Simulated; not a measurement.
# A Ga vacancy in spinel MgGa2O4, 55 atoms, charge −3

Wanted: path and barrier of the jump (PBEsol and HSE06).

Method: density functional theory, PAW datasets, plane waves.

### Step 1. The system as built

55 atoms (8 Mg, 15 Ga, 32 O); a = 8.360 Å, b = 8.360 Å, c = 8.360 Å, α = 90.00°, β = 90.00°, γ = 90.00°. All atoms were shaken off their sites by about 0.02 Å along each axis. Defect site 1: (0.500, 0.500, 0.500).

Plan of the steps: (2) PBEsol relaxation at the single k point (¼, ¼, ¼), on 1 × NVIDIA GB200 with 8 threads of Arm Neoverse-V2; (3) HSE06 single point at the single k point (¼, ¼, ¼), on 1 × NVIDIA GB200 with 8 threads of Arm Neoverse-V2; (4) PBEsol band at the single k point (¼, ¼, ¼), on 1 × NVIDIA GB200 with 8 threads of Arm Neoverse-V2; (5) HSE06 single point at the single k point (¼, ¼, ¼), on 1 × NVIDIA GB200 with 8 threads of Arm Neoverse-V2.

### Step 2. Relaxing the atoms with PBEsol

Input file in.yaml:

```yaml
crystal:
  lattice:
    - [8.359967, 0.000000, 0.000000]
    - [0.000000, 8.359967, 0.000000]
    - [0.000000, 0.000000, 8.359967]
  atoms:
    - { symbol: Mg, position: [0.871947, 0.374843, 0.375089] }
    - { symbol: Mg, position: [0.370980, 0.873921, 0.378134] }
    - { symbol: Mg, position: [0.378972, 0.376258, 0.874496] }
    - { symbol: Mg, position: [0.125609, 0.126258, 0.125740] }
    - { symbol: Mg, position: [0.871772, 0.870320, 0.874216] }
    - { symbol: Mg, position: [0.623613, 0.623862, 0.124349] }
    - { symbol: Mg, position: [0.627841, 0.127945, 0.623794] }
    - { symbol: Mg, position: [0.129165, 0.628586, 0.625110] }
    - { symbol: Ga, position: [0.499091, 0.999250, 0.994738] }
    - { symbol: Ga, position: [0.742873, 0.250754, 0.999077] }
    - { symbol: Ga, position: [0.743242, 0.000218, 0.250612] }
    - { symbol: Ga, position: [0.000876, 0.500334, 0.002712] }
    - { symbol: Ga, position: [0.247418, 0.754459, 0.998155] }
    - { symbol: Ga, position: [0.002728, 0.998105, 0.500221] }
    - { symbol: Ga, position: [0.251367, 0.248567, 0.500611] }
    - { symbol: Ga, position: [0.251639, 0.501262, 0.245200] }
    - { symbol: Ga, position: [0.500589, 0.251649, 0.252401] }
    - { symbol: Ga, position: [0.747491, 0.750185, 0.502117] }
    - { symbol: Ga, position: [0.248931, 0.999295, 0.752195] }
    - { symbol: Ga, position: [0.749906, 0.499322, 0.748994] }
    - { symbol: Ga, position: [0.999264, 0.750323, 0.252165] }
    - { symbol: Ga, position: [0.998758, 0.247646, 0.753086] }
    - { symbol: Ga, position: [0.498300, 0.748735, 0.749266] }
    - { symbol: O, position: [0.507285, 0.011861, 0.240420] }
    - { symbol: O, position: [0.739836, 0.242416, 0.237430] }
    - { symbol: O, position: [0.510780, 0.237867, 0.012394] }
    - { symbol: O, position: [0.738370, 0.009671, 0.012709] }
    - { symbol: O, position: [0.011795, 0.509682, 0.242691] }
    - { symbol: O, position: [0.238472, 0.734439, 0.239375] }
    - { symbol: O, position: [0.009626, 0.735152, 0.010841] }
    - { symbol: O, position: [0.239434, 0.512328, 0.008502] }
    - { symbol: O, position: [0.007978, 0.010916, 0.737613] }
    - { symbol: O, position: [0.240012, 0.235692, 0.736757] }
    - { symbol: O, position: [0.012251, 0.237775, 0.508198] }
    - { symbol: O, position: [0.236498, 0.013551, 0.511683] }
    - { symbol: O, position: [0.261688, 0.265209, 0.260197] }
    - { symbol: O, position: [0.492299, 0.489517, 0.258027] }
    - { symbol: O, position: [0.490340, 0.259720, 0.490442] }
    - { symbol: O, position: [0.260141, 0.488033, 0.485707] }
    - { symbol: O, position: [0.508510, 0.510438, 0.741071] }
    - { symbol: O, position: [0.738824, 0.737686, 0.731911] }
    - { symbol: O, position: [0.510520, 0.739479, 0.511028] }
    - { symbol: O, position: [0.737812, 0.510522, 0.509356] }
    - { symbol: O, position: [0.760644, 0.758647, 0.257782] }
    - { symbol: O, position: [0.989033, 0.991530, 0.261973] }
    - { symbol: O, position: [0.990480, 0.758348, 0.490506] }
    - { symbol: O, position: [0.761946, 0.992817, 0.487866] }
    - { symbol: O, position: [0.759915, 0.260218, 0.758040] }
    - { symbol: O, position: [0.988890, 0.485534, 0.759843] }
    - { symbol: O, position: [0.993776, 0.260639, 0.992859] }
    - { symbol: O, position: [0.761315, 0.487773, 0.989180] }
    - { symbol: O, position: [0.263357, 0.761684, 0.757972] }
    - { symbol: O, position: [0.487767, 0.991253, 0.761674] }
    - { symbol: O, position: [0.487795, 0.762543, 0.991629] }
    - { symbol: O, position: [0.262151, 0.991851, 0.991354] }
  symmetry: { detect: false }
kpoints:
  mp_grid: { grid: [1, 1, 1], shift: [0.25, 0.25, 0.25] }
hamiltonian:
  xc: pbesol
total_charge: -3
scf:
  occupations: { method: fermi_dirac, width: 0.01 }
relax:
  f_tol: 0.03
  max_steps: 80
  escape_saddle: false
  adjacent_minimum: "off"
output:
  forces: true
  eigenvalues: true
  populations: true
  charged_corrections: { epsilon: 9.5 }
```

Launch:

```sh
> dft run in.yaml --threads 8 --pin off --max-ram 118750MiB --runs-dir r --events-out ev --progress --plain --backend cuda --devices 0, --max-vram 170GiB
```

Only the run's report was kept, not its log:

| item | value |
| --- | --- |
| plane waves | 11459 |
| k points | 1 |
| bands | 290 |
| electrons | 470 |
| SCF iterations of the last step | 7 |
| free energy (eV) | -89401.2870 |
| E at zero smearing (eV) | -89401.2870 |
| Fermi energy (eV) | 9.485 |
| largest force (eV/Å) | 0.009 on atom 29 |
| monopole term (eV) | 2.315 |

Wall time 3.2 s (1 × NVIDIA GB200 with 8 threads of Arm Neoverse-V2, shared host); peak host memory 1.8 GiB.

Step by step:

| accepted step | energy change (eV) | largest force component (eV/Å) | SCF cycles |
| --- | --- | --- | --- |
| 1 | 0.000 | 2.878 | 8 |
| 2 | -2.576 | 1.472 | 6 |
| 3 | -3.227 | 0.357 | 7 |
| 4 | -3.320 | 0.032 | 6 |
| 5 | -3.321 | 0.005 | 7 |

Largest shifts, less the median shift:

| atom | shift (Å) | dx | dy | dz |
| --- | --- | --- | --- | --- |
| O43 | 0.261 | 0.246 | 0.057 | 0.067 |
| O42 | 0.251 | 0.049 | 0.240 | 0.053 |
| O38 | 0.248 | -0.069 | -0.230 | -0.062 |
| O39 | 0.246 | -0.241 | -0.042 | -0.022 |
| O40 | 0.243 | 0.066 | 0.058 | 0.226 |
| O37 | 0.238 | -0.086 | -0.054 | -0.216 |
| Ga16 | 0.125 | 0.051 | 0.008 | 0.113 |
| Mg8 | 0.103 | -0.091 | -0.047 | -0.017 |

Neighbours of the vacant site, before and after:

| atom | before (Å) | after (Å) | own shift (Å) |
| --- | --- | --- | --- |
| O43 | 1.992 | 2.247 | 0.263 |
| O40 | 2.018 | 2.247 | 0.240 |
| O42 | 2.006 | 2.249 | 0.248 |
| O38 | 2.012 | 2.250 | 0.250 |
| O37 | 2.026 | 2.251 | 0.240 |
| O39 | 2.011 | 2.252 | 0.243 |
| Ga20 | 2.949 | 2.852 | 0.098 |
| Ga18 | 2.942 | 2.853 | 0.098 |

Spacing of the frontier levels at the single k point (¼, ¼, ¼): 3.95 eV (7.507 to 11.456 eV).

### Step 3. HSE06 on the final geometry

Input file in.yaml:

```yaml
crystal:
  lattice:
    - [8.359967, 0.000000, 0.000000]
    - [0.000000, 8.359967, 0.000000]
    - [0.000000, 0.000000, 8.359967]
  atoms:
    - { symbol: Mg, position: [0.880586, 0.377129, 0.376988] }
    - { symbol: Mg, position: [0.376876, 0.880881, 0.377001] }
    - { symbol: Mg, position: [0.376869, 0.377151, 0.880758] }
    - { symbol: Mg, position: [0.124338, 0.124606, 0.124469] }
    - { symbol: Mg, position: [0.875005, 0.875280, 0.875141] }
    - { symbol: Mg, position: [0.622484, 0.622754, 0.118906] }
    - { symbol: Mg, position: [0.622481, 0.119037, 0.622628] }
    - { symbol: Mg, position: [0.118762, 0.622745, 0.622621] }
    - { symbol: Ga, position: [0.499665, 0.999934, 0.999804] }
    - { symbol: Ga, position: [0.748636, 0.250959, 0.999787] }
    - { symbol: Ga, position: [0.748633, 0.999946, 0.250854] }
    - { symbol: Ga, position: [0.999659, 0.499940, 0.999815] }
    - { symbol: Ga, position: [0.250709, 0.748888, 0.999799] }
    - { symbol: Ga, position: [0.999672, 0.999945, 0.499822] }
    - { symbol: Ga, position: [0.258217, 0.258454, 0.501790] }
    - { symbol: Ga, position: [0.258194, 0.501926, 0.258358] }
    - { symbol: Ga, position: [0.501674, 0.258491, 0.258335] }
    - { symbol: Ga, position: [0.741150, 0.741395, 0.497804] }
    - { symbol: Ga, position: [0.250711, 0.999938, 0.748767] }
    - { symbol: Ga, position: [0.741123, 0.497946, 0.741268] }
    - { symbol: Ga, position: [0.999690, 0.748922, 0.250845] }
    - { symbol: Ga, position: [0.999695, 0.251001, 0.748765] }
    - { symbol: Ga, position: [0.497687, 0.741403, 0.741253] }
    - { symbol: O, position: [0.513020, 0.009726, 0.233849] }
    - { symbol: O, position: [0.742577, 0.239241, 0.239099] }
    - { symbol: O, position: [0.513032, 0.233974, 0.009570] }
    - { symbol: O, position: [0.741502, 0.011299, 0.011175] }
    - { symbol: O, position: [0.009421, 0.513313, 0.233848] }
    - { symbol: O, position: [0.238968, 0.742875, 0.239101] }
    - { symbol: O, position: [0.011038, 0.741804, 0.011189] }
    - { symbol: O, position: [0.233695, 0.513288, 0.009593] }
    - { symbol: O, position: [0.011049, 0.011325, 0.741671] }
    - { symbol: O, position: [0.238980, 0.239243, 0.742731] }
    - { symbol: O, position: [0.009434, 0.233981, 0.513159] }
    - { symbol: O, position: [0.233697, 0.009713, 0.513162] }
    - { symbol: O, position: [0.258006, 0.258268, 0.258137] }
    - { symbol: O, position: [0.482495, 0.482783, 0.231848] }
    - { symbol: O, position: [0.482516, 0.231978, 0.482634] }
    - { symbol: O, position: [0.231688, 0.482757, 0.482642] }
    - { symbol: O, position: [0.516826, 0.517112, 0.767763] }
    - { symbol: O, position: [0.741337, 0.741602, 0.741482] }
    - { symbol: O, position: [0.516839, 0.767906, 0.516968] }
    - { symbol: O, position: [0.767643, 0.517100, 0.516974] }
    - { symbol: O, position: [0.760373, 0.760660, 0.256892] }
    - { symbol: O, position: [0.988290, 0.988589, 0.257966] }
    - { symbol: O, position: [0.989909, 0.765912, 0.486460] }
    - { symbol: O, position: [0.765637, 0.990175, 0.486471] }
    - { symbol: O, position: [0.760391, 0.257020, 0.760513] }
    - { symbol: O, position: [0.989905, 0.486604, 0.765787] }
    - { symbol: O, position: [0.988291, 0.258095, 0.988447] }
    - { symbol: O, position: [0.765625, 0.486581, 0.990052] }
    - { symbol: O, position: [0.256766, 0.760642, 0.760507] }
    - { symbol: O, position: [0.486316, 0.990173, 0.765765] }
    - { symbol: O, position: [0.486315, 0.765904, 0.990050] }
    - { symbol: O, position: [0.257816, 0.988571, 0.988425] }
  symmetry: { detect: false }
kpoints:
  mp_grid: { grid: [1, 1, 1], shift: [0.25, 0.25, 0.25] }
hamiltonian:
  xc: hse06
total_charge: -3
scf:
  occupations: { method: fermi_dirac, width: 0.01 }
output:
  forces: true
  eigenvalues: true
  populations: true
  charged_corrections: { epsilon: 9.5 }
  eigenstates: { kpoints: [[0.25, 0.25, 0.25]], e_range: [-6.0, 6.0], localisation: true }
```

Launch:

```sh
> dft run in.yaml --threads 8 --pin off --max-ram 118750MiB --runs-dir r --events-out ev --progress --plain --backend cuda --devices 0, --max-vram 170GiB
```

From the report of the run (the log itself wasn't saved):

| item | value |
| --- | --- |
| plane waves | 11459 |
| k points | 1 |
| bands | 290 |
| electrons | 470 |
| SCF iterations | 18 |
| outer exchange loops | 2 |
| free energy (eV) | -90307.1466 |
| E at zero smearing (eV) | -90307.1466 |
| Fermi energy (eV) | 9.260 |
| largest force (eV/Å) | 0.127 on atom 44 |
| monopole term (eV) | 2.315 |

It took 9.4 s on 1 × NVIDIA GB200 with 8 threads of Arm Neoverse-V2, shared host; peak host memory 2.6 GiB.

Top filled level 6.352 eV, lowest empty level 12.162 eV: 5.81 eV apart at the single k point (¼, ¼, ¼).

The states next to the gap (eigenstates.tsv), from the top filled level:

| level (eV) | spin | filling | atoms sharing it | main element | its share | largest atom |
| --- | --- | --- | --- | --- | --- | --- |
| -0.44 | both | 2.00 | 26.6 | O | 0.93 | – |
| -0.32 | both | 2.00 | 23.1 | O | 0.92 | – |
| -0.21 | both | 2.00 | 10.7 | O | 0.94 | O37 (0.12) |
| -0.07 | both | 2.00 | 8.1 | O | 0.95 | O40 (0.18) |
| -0.07 | both | 2.00 | 8.1 | O | 0.95 | O42 (0.22) |
| 0.00 | both | 2.00 | 6.5 | O | 0.95 | O39 (0.21) |
| 0.00 | both | 2.00 | 6.5 | O | 0.95 | O38 (0.25) |
| 5.81 | both | 0.00 | 53.8 | O | 0.60 | – |


(Part 1 of 2 ends here.)
